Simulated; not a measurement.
# Hf3V: one candidate structure, part 2 of 2

Where does Hf3V go from the start given, BiF3 (D0_3) type (Fm-3m, No. 225)?

DFT PBE, scalar-relativistic, plane waves, PAW.

### 5 Results

This closing draws on all 2 parts. Changes of volume or cell count from the first structure of part 1.

Formation energies count from the elements, computed with the same settings in runs not shown here.

| quantity | value |
| --- | --- |
| cell (conventional) | a = 6.887 Å, b = 6.887 Å, c = 6.887 Å, α = 90.00°, β = 90.00°, γ = 90.00° |
| space group | Fm-3m (No. 225) |
| volume | 20.42 Å³/atom |
| gap on the mesh | none (metal) |
| formation energy from the elements | +0.220 eV/atom |
| largest moment | 1.88 μB |

The space group stayed Fm-3m, and from the first guess the volume went from 20.45 to 20.42 Å³/atom. The formation energy of +0.22 eV/atom is positive, so the elements lie lower than this structure; another structure of the compound can lie lower. The runs treat Hf without spin-orbit coupling.

Timing: 3 timed runs behind this (inputs of 4 atoms) needed 5 s to 2 min of wall time each, on one thread of Intel Xeon 6975P-C (Granite Rapids). For example: PBE single point, 5 s; PBE cell relaxation, 2 min. Each time covers all that its run computed. The hosts were shared, so the times are rough. The program was a development build.
